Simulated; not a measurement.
# BaGe4 (element-swapped structure): how the settings move a single-point run

Question: which choices in the input matter for BaGe4 (element-swapped structure)?

Method: reference: DFT r2SCAN, plane waves, PAW, scalar-relativistic, no spin polarisation.

## 1. The structure to begin with

The structure is tetragonal, space group I4/mmm (No. 139). Conventional cell: a = 4.582 Å, b = 4.582 Å, c = 10.861 Å, α = 90.00°, β = 90.00°, γ = 90.00°. Ge (site symmetry -4m2) has 4 Ge at 2.67 Å as nearest neighbours. Around Ge (site symmetry 4mm) lie 5 Ge at 2.67 Å. Ba (site symmetry 4/mmm) has 16 Ge at 3.50 to 3.55 Å as nearest neighbours.

Coordinates:

```cif
data_structure
_symmetry_space_group_name_H-M 'P 1'
_symmetry_Int_Tables_number 1
_cell_length_a 4.5815
_cell_length_b 4.5815
_cell_length_c 6.3234
_cell_angle_alpha 68.761
_cell_angle_beta 68.761
_cell_angle_gamma 90.000
_cell_volume 113.99
loop_
_atom_site_label
_atom_site_type_symbol
_atom_site_fract_x
_atom_site_fract_y
_atom_site_fract_z
_atom_site_occupancy
Ge1 Ge 0.75000 0.25000 0.50000 1
Ge2 Ge 0.25000 0.75000 0.50000 1
Ge3 Ge 0.37700 0.37700 0.24600 1
Ge4 Ge 0.62300 0.62300 0.75400 1
Ba1 Ba 0.00000 0.00000 0.00000 1
```

## 2. Baseline

input.yaml reads:

```yaml
crystal:
  lattice:
    - [0.0, 4.581541, 0.0]
    - [4.581541, 0.0, 0.0]
    - [2.29077, 2.29077, -5.430532]
  atoms:
    - { symbol: Ge, position: [0.75, 0.25, 0.5] }
    - { symbol: Ge, position: [0.25, 0.75, 0.5] }
    - { symbol: Ge, position: [0.377, 0.377, 0.246] }
    - { symbol: Ge, position: [0.623, 0.623, 0.754] }
    - { symbol: Ba, position: [0.0, 0.0, 0.0] }
  symmetry: { tolerance: 0.0003 }
kpoints:
  mp_grid: { grid: [4, 4, 4], shift: [0, 0, 0] }
magnetization:
  spin_polarized: false
scf:
  occupations: { method: gaussian, width: 0.2951 }
hamiltonian:
  pseudopotentials: { kind: paw }
  xc: r2scan
basis:
  ecutwfc: 500
output:
  forces: true
  stress: true
  eigenvalues: true
```

Launch:

```bash
> dft run input.yaml --threads 1 --pin off --max-ram 2560MiB --backend cpu --events-out ev --progress --plain --runs-dir out
```

What it wrote (excerpt; [...] marks lines left out):

```text
Warning: RAYON_NUM_THREADS=1 ignored (pool sized by the plan → 1); use --threads N
[...]
Pseudopotentials: kind: paw
Pseudopotential: Ge, paw, valence charge 14, recommended cutoff 500 eV (meta_gga), Ge.paw
Pseudopotential: Ba, paw, valence charge 10, recommended cutoff 500 eV (meta_gga), Ba.paw
Functional definition: r2SCAN
[...]
Crystal: 5 atoms, lattice volume = 113.990 Å³
Basis set: ecut = 500 eV, 2951 PW (Γ), exchange–correlation on 144×144×192 points (64 copies of the dense FFT grid, shifted against one another)
Bands: 40, of which v1, the nominal top of the filled ones, is band 33 counted from 1 (32 counted from 0)
Symmetry: 16 space group operations
Space group: I4/mmm (ITA 139), of the structure as read, at distance tolerance 1.5e-3 Å
k-points: 13 of 64
[...]
SCF iter   1: F=—  HF=-23177.007078 eV  |F-HF|=—  |Δ(HF+E_count)|=         —  Δρ=7.35e-3  dr2=5.97e-2  dr2_τ=6.54e-3  ethr=1.77e-3  ⟨swp⟩=6.7  Hψ=2017  notcnv=0
[...]
SCF iter   8: F=-23177.092498 eV  HF=-23177.092498 eV  |F-HF|=2.23e-8  |Δ(HF+E_count)|=   1.10e-7  Δρ=5.52e-6  dr2=5.98e-8  dr2_τ=1.54e-9  ethr=1.52e-10  ⟨swp⟩=8.8  Hψ=2515  notcnv=0
[...]
SCF converged after 8 iterations
Free energy (F): -23177.092498 eV
[...]
E sigma→0 (E₀):  -23177.054256 eV
Entropy (-TS):   -0.076484 eV (-15.297 meV/atom)
Fermi energy:    11.010993 eV
[...]
--- Forces (eV/Å), atoms counted from 1 ---
  atom   1  Ge    -0.00000000    -0.00000000     0.00000000
  atom   2  Ge     0.00000000     0.00000000    -0.00000000
  atom   3  Ge    -0.00000002    -0.00000002    -0.47650900
  atom   4  Ge     0.00000002     0.00000002     0.47650900
  atom   5  Ba    -0.00000000    -0.00000000     0.00000000
[...]
--- Stress (GPa, compression-positive) ---
        3.770488       0.000000      -0.000000
        0.000000       3.770488      -0.000000
       -0.000000      -0.000000       3.510450
  P = ⅓ Tr σ = 3.6838 GPa (36.838 kbar)
--- Band table (eV; the first three rows and the last of 13) ---
[...]
```

Wall time 19 s (1 thread of Arm Neoverse N1, shared host); peak memory 0.66 GiB.

## 3. Again, with lower_state_search standard, ecutrho_ratio 4

input.yaml: that of step 2 with these lines changed.

```diff
@@ -18,2 +18,3 @@
   occupations: { method: gaussian, width: 0.2951 }
+  lower_state_search: standard
 hamiltonian:
@@ -23,2 +24,3 @@
   ecutwfc: 500
+  ecutrho_ratio: 4
 output:
```

Launch:

```bash
> dft run input.yaml --threads 1 --pin off --max-ram 2560MiB --backend cpu --events-out ev --progress --plain --runs-dir out
```

What it wrote (excerpt; [...] marks lines left out):

```text
Warning: RAYON_NUM_THREADS=1 ignored (pool sized by the plan → 1); use --threads N
[...]
Pseudopotentials: kind: paw
Pseudopotential: Ge, paw, valence charge 14, recommended cutoff 500 eV (meta_gga), Ge.paw
Pseudopotential: Ba, paw, valence charge 10, recommended cutoff 500 eV (meta_gga), Ba.paw
Functional definition: r2SCAN
[...]
Crystal: 5 atoms, lattice volume = 113.990 Å³
Basis set: ecut = 500 eV, 2951 PW (Γ), exchange–correlation on 144×144×192 points (64 copies of the dense FFT grid, shifted against one another)
Bands: 40, of which v1, the nominal top of the filled ones, is band 33 counted from 1 (32 counted from 0)
Symmetry: 16 space group operations
Space group: I4/mmm (ITA 139), of the structure as read, at distance tolerance 1.5e-3 Å
k-points: 13 of 64
[...]
SCF iter   1: F=-23177.049157 eV  HF=-23177.007078 eV  |F-HF|=4.21e-2  |Δ(HF+E_count)|=         —  Δρ=7.35e-3  dr2=5.97e-2  dr2_τ=6.54e-3  ethr=1.77e-3  ⟨swp⟩=6.7  Hψ=2069  notcnv=0
[...]
SCF iter   8: F=-23177.092498 eV  HF=-23177.092498 eV  |F-HF|=2.23e-8  |Δ(HF+E_count)|=   1.10e-7  Δρ=5.52e-6  dr2=5.98e-8  dr2_τ=1.54e-9  ethr=1.52e-10  ⟨swp⟩=8.8  Hψ=2515  notcnv=0
[...]
SCF converged after 8 iterations
Free energy (F): -23177.092498 eV
[...]
E sigma→0 (E₀):  -23177.054256 eV
Entropy (-TS):   -0.076484 eV (-15.297 meV/atom)
Fermi energy:    11.010993 eV
[...]
--- Forces (eV/Å), atoms counted from 1 ---
  atom   1  Ge    -0.00000000    -0.00000000     0.00000000
  atom   2  Ge     0.00000000     0.00000000    -0.00000000
  atom   3  Ge    -0.00000002    -0.00000002    -0.47650900
  atom   4  Ge     0.00000002     0.00000002     0.47650900
  atom   5  Ba    -0.00000000    -0.00000000     0.00000000
[...]
--- Stress (GPa, compression-positive) ---
        3.770488       0.000000      -0.000000
        0.000000       3.770488      -0.000000
       -0.000000      -0.000000       3.510450
  P = ⅓ Tr σ = 3.6838 GPa (36.838 kbar)
--- Band table (eV; the first three rows and the last of 13) ---
[...]
```

Wall time 23 s (1 thread of Arm Neoverse N1, shared host); peak memory 0.65 GiB.

The changed input (search for lower states) leaves the energy the same to the digits printed.

## 4. Again, with preconditioner kerker_dos, scf.algorithm direct_min, xc rpbe

input.yaml: that of step 2 with these lines changed.

```diff
@@ -18,5 +18,7 @@
   occupations: { method: gaussian, width: 0.2951 }
+  mixing: { preconditioner: kerker_dos }
+  algorithm: direct_min
 hamiltonian:
   pseudopotentials: { kind: paw }
-  xc: r2scan
+  xc: rpbe
 basis:
@@ -27 +29,5 @@
   eigenvalues: true
+  write_density: true
+  write_potential: true
+  elf: true
+  volumetric_format: npy
```

Launch:

```bash
> dft run input.yaml --threads 1 --pin off --max-ram 2560MiB --backend cpu --events-out ev --progress --plain --runs-dir out
```

What it wrote (excerpt; [...] marks lines left out):

```text
Warning: RAYON_NUM_THREADS=1 ignored (pool sized by the plan → 1); use --threads N
[...]
Pseudopotentials: kind: paw
Pseudopotential: Ge, paw, valence charge 14, recommended cutoff 420 eV (normal), Ge.paw
Pseudopotential: Ba, paw, valence charge 10, recommended cutoff 420 eV (normal), Ba.paw
Functional definition: RPBE
[...]
Crystal: 5 atoms, lattice volume = 113.990 Å³
Basis set: ecut = 500 eV, 2951 PW (Γ), exchange–correlation on 72×72×96 points (8 copies of the dense FFT grid, shifted against one another)
Bands: 40, of which v1, the nominal top of the filled ones, is band 33 counted from 1 (32 counted from 0)
Symmetry: 16 space group operations
Space group: I4/mmm (ITA 139), of the structure as read, at distance tolerance 1.5e-3 Å
k-points: 13 of 64
[...]
SCF iter   1: F=—  HF=-23162.950957 eV  |F-HF|=—  |Δ(HF+E_count)|=         —  Δρ=3.54e-3  dr2=1.16e-2  ethr=1.77e-3  ⟨swp⟩=9.4  Hψ=2182  notcnv=1
[...]
SCF converged after 5 iterations
Stability not checked: this state was not tested for a lower state beside it, because a direct minimisation reached the state, and no test of it is asked (direct_minimisation; see scf.lower_state_search)
Free energy (F): -23162.950712 eV
[...]
E sigma→0 (E₀):  -23162.911690 eV
Entropy (-TS):   -0.078046 eV (-15.609 meV/atom)
Fermi energy:    11.087493 eV
[...]
--- Forces (eV/Å), atoms counted from 1 ---
  atom   1  Ge    -0.00000000    -0.00000000     0.00000000
  atom   2  Ge     0.00000000     0.00000000    -0.00000000
  atom   3  Ge    -0.00000001    -0.00000001    -0.19678654
  atom   4  Ge     0.00000001     0.00000001     0.19678654
  atom   5  Ba     0.00000000     0.00000000     0.00000000
[...]
--- Stress (GPa, compression-positive) ---
        6.670848       0.000000      -0.000000
        0.000000       6.670848      -0.000000
       -0.000000      -0.000000       6.497602
  P = ⅓ Tr σ = 6.6131 GPa (66.131 kbar)
--- Band table (eV; the first three rows and the last of 13) ---
[...]
```

Wall time 26 s (1 thread of Arm Neoverse N1, shared host); peak memory 0.48 GiB.

After a change of functional the difference of the totals has no physical meaning; the pressure goes from 3.7 to 6.6 GPa and the largest force goes from 0.48 to 0.20 eV/Å. At this fixed cell a higher pressure means that this functional prefers a larger volume than the reference.

## 5. Variant: mp_grid.shift [0.5, 0.5, 0.5]

input.yaml: that of step 2 with these lines changed.

```diff
@@ -13,3 +13,3 @@
 kpoints:
-  mp_grid: { grid: [4, 4, 4], shift: [0, 0, 0] }
+  mp_grid: { grid: [4, 4, 4], shift: [0.5, 0.5, 0.5] }
 magnetization:
@@ -27 +27,5 @@
   eigenvalues: true
+  write_density: true
+  write_potential: true
+  elf: true
+  volumetric_format: npy
```

Launch:

```bash
> dft run input.yaml --threads 1 --pin off --max-ram 2560MiB --backend cpu --events-out ev --progress --plain --runs-dir out
```

What it wrote (excerpt; [...] marks lines left out):

```text
Warning: crystal.symmetry: narrowed to the stabiliser of the k-point mesh — unitary ops 16 → 8; excluded 8 operations that carry a point of the 4×4×4 mesh (shift [0.5, 0.5, 0.5]) off the mesh (the run samples exactly the mesh kpoints.mp_grid names, as under crystal.symmetry.detect: false, [...]
Warning: RAYON_NUM_THREADS=1 ignored (pool sized by the plan → 1); use --threads N
[...]
Pseudopotentials: kind: paw
Pseudopotential: Ge, paw, valence charge 14, recommended cutoff 500 eV (meta_gga), Ge.paw
Pseudopotential: Ba, paw, valence charge 10, recommended cutoff 500 eV (meta_gga), Ba.paw
Functional definition: r2SCAN
[...]
Crystal: 5 atoms, lattice volume = 113.990 Å³
Basis set: ecut = 500 eV, 2951 PW (Γ), exchange–correlation on 144×144×192 points (64 copies of the dense FFT grid, shifted against one another)
Bands: 40, of which v1, the nominal top of the filled ones, is band 33 counted from 1 (32 counted from 0)
Symmetry: 8 space group operations
k-points: 15 of 64
[...]
SCF iter   1: F=—  HF=-23176.931275 eV  |F-HF|=—  |Δ(HF+E_count)|=         —  Δρ=7.16e-3  dr2=8.10e-2  dr2_τ=6.43e-3  ethr=1.77e-3  ⟨swp⟩=6.3  Hψ=2324  notcnv=0
[...]
SCF iter   9: F=-23177.007165 eV  HF=-23177.007165 eV  |F-HF|=3.20e-10  |Δ(HF+E_count)|=   1.71e-8  Δρ=2.24e-6  dr2=1.37e-8  dr2_τ=7.81e-11  ethr=1.52e-10  ⟨swp⟩=12.5  Hψ=4518  notcnv=0
[...]
SCF converged after 9 iterations
Free energy (F): -23177.007165 eV
[...]
E sigma→0 (E₀):  -23176.954972 eV
Entropy (-TS):   -0.104387 eV (-20.877 meV/atom)
Fermi energy:    11.023395 eV
[...]
--- Forces (eV/Å), atoms counted from 1 ---
  atom   1  Ge    -0.00000000     0.00000000     0.00000000
  atom   2  Ge     0.00000000    -0.00000000    -0.00000000
  atom   3  Ge    -0.00000005    -0.00000005    -0.97960707
  atom   4  Ge     0.00000005     0.00000005     0.97960707
  atom   5  Ba    -0.00000000    -0.00000000     0.00000000
[...]
--- Stress (GPa, compression-positive) ---
        4.404827       0.114438      -0.000000
        0.114438       4.404827      -0.000000
       -0.000000      -0.000000       2.412315
  P = ⅓ Tr σ = 3.7407 GPa (37.407 kbar)
--- Band table (eV; the first three rows and the last of 15) ---
[...]
```

Wall time 27 s (1 thread of Arm Neoverse N1, shared host); peak memory 0.66 GiB.

Changing the k-point mesh moves the energy by +17.1 meV/atom, and the largest force goes from 0.48 to 0.98 eV/Å. Sampling errors of the energy have no fixed sign.

## 6. Again, with mp_grid.grid [3, 3, 3], occupations.method tetrahedron_uncorrected, xc_grid 1, width left out

input.yaml: that of step 2 with these lines changed.

```diff
@@ -13,3 +13,3 @@
 kpoints:
-  mp_grid: { grid: [4, 4, 4], shift: [0, 0, 0] }
+  mp_grid: { grid: [3, 3, 3], shift: [0, 0, 0] }
 magnetization:
@@ -17,3 +17,3 @@
 scf:
-  occupations: { method: gaussian, width: 0.2951 }
+  occupations: { method: tetrahedron_uncorrected }
 hamiltonian:
@@ -23,2 +23,3 @@
   ecutwfc: 500
+  xc_grid: 1
 output:
```

Launch:

```bash
> dft run input.yaml --threads 1 --pin off --max-ram 2560MiB --backend cpu --events-out ev --progress --plain --runs-dir out
```

What it wrote (excerpt; [...] marks lines left out):

```text
Warning: RAYON_NUM_THREADS=1 ignored (pool sized by the plan → 1); use --threads N
band count auto-derived: 42 (N_el = 66.0; filled up to band 33; 40 by the electrons, moments and atoms)
[...]
Pseudopotentials: kind: paw
Pseudopotential: Ge, paw, valence charge 14, recommended cutoff 500 eV (meta_gga), Ge.paw
Pseudopotential: Ba, paw, valence charge 10, recommended cutoff 500 eV (meta_gga), Ba.paw
Functional definition: r2SCAN
[...]
Crystal: 5 atoms, lattice volume = 113.990 Å³
Basis set: ecut = 500 eV, 2951 PW (Γ)
Bands: 42, of which v1, the nominal top of the filled ones, is band 33 counted from 1 (32 counted from 0)
Symmetry: 16 space group operations
Space group: I4/mmm (ITA 139), of the structure as read, at distance tolerance 1.5e-3 Å
k-points: 6 of 27
[...]
SCF iter   1: F=—  HF=-23176.637762 eV  |F-HF|=—  |Δ(HF+E_count)|=         —  Δρ=7.38e-3  dr2=7.66e-2  dr2_τ=6.59e-3  ethr=1.77e-3  ⟨swp⟩=7.2  Hψ=1044  notcnv=0
[...]
SCF iter   8: F=-23176.716704 eV  HF=-23176.716704 eV  |F-HF|=3.00e-8  |Δ(HF+E_count)|=   2.40e-7  Δρ=5.95e-6  dr2=6.54e-8  dr2_τ=1.10e-9  ethr=1.52e-10  ⟨swp⟩=6.5  Hψ=1360  notcnv=0
[...]
SCF converged after 8 iterations
Free energy (F): -23176.716704 eV
[...]
E sigma→0 (E₀):  -23176.716704 eV
Entropy (-TS):   -0.008233 eV (-1.647 meV/atom)
Fermi energy:    11.124347 eV
[...]
--- Forces (eV/Å), atoms counted from 1 ---
  atom   1  Ge    -0.00000000    -0.00000000     0.00000000
  atom   2  Ge     0.00000000     0.00000000    -0.00000000
  atom   3  Ge    -0.00000002    -0.00000002    -0.46695214
  atom   4  Ge     0.00000002     0.00000002     0.46695214
  atom   5  Ba     0.00000000     0.00000000     0.00000000
[...]
--- Stress (GPa, compression-positive) ---
        6.047260      -0.000000      -0.000000
       -0.000000       6.047260      -0.000000
       -0.000000      -0.000000       2.240123
  P = ⅓ Tr σ = 4.7782 GPa (47.782 kbar)
--- Band table (eV; the first three rows and the last of 6) ---
[...]
```

It took 9.1 s on 1 thread of Arm Neoverse N1, shared host; peak memory 0.4 GiB.

Changing the k-point mesh, smearing and numerical grids moves the energy by +67.5 meV/atom (σ→0 values), and the pressure goes from 3.7 to 4.8 GPa. Cost: 9.1 s against 19 s. The variant is not converged in its settings.

## 7. Side by side

```csv
run,ending,energy change,pressure (GPa),gap (eV),force (eV/Å),cycles,time
reference,converged,0,3.7,0.00,0.48,8,19 s
"1: lower_state_search standard, ecutrho_ratio 4",converged,0.0 meV/atom,3.7,0.00,0.48,8,23 s
"2: preconditioner kerker_dos, scf.algorithm direct_min, xc rpbe",converged,not comparable,6.6,0.00,0.20,5,26 s
"3: mp_grid.shift [0.5, 0.5, 0.5]",converged,+17.1 meV/atom,3.7,0.00,0.98,9,27 s
"4: mp_grid.grid [3, 3, 3], occupations.method tetrahedron_uncorrected, xc_grid 1, width left out",converged,+67.5 meV/atom (σ→0),4.8,0.00,0.47,8,9.1 s
```

Times don't compare one to one where runs were asked for different outputs or read a saved state (see the inputs); cycles may leave out searches for a lower state.

Residual by cycle in the longest SCF loop of each run; runs are numbered as in the table. The quantity is the density residual dr2, in eV.

```csv
cycle,reference,run 1,run 2,run 3,run 4
1,0.0597,0.0597,0.0116,0.081,0.0766
2,0.0252,0.0252,0.00167,0.034,0.0335
3,0.0123,0.0123,2.6e-5,0.0164,0.0162
4,4.8e-4,4.8e-4,1.5e-6,6.5e-4,4.4e-4
5,3.2e-5,3.2e-5,1.2e-8,4.3e-5,3.4e-5
6,1.9e-6,1.9e-6,-,2.7e-6,2.7e-6
7,2.0e-7,2.0e-7,-,5.6e-7,6.5e-7
8,6.0e-8,6.0e-8,-,1.2e-7,6.5e-8
9,-,-,-,1.4e-8,-
```

**Reading.** The pressure spans 3.7 to 6.6 GPa over the reference and the converged variants that are taken as comparable (the table has all).

Caveats on the reference run: its mesh is coarse for a cell with so small a gap or none; the structure is made up and not relaxed.
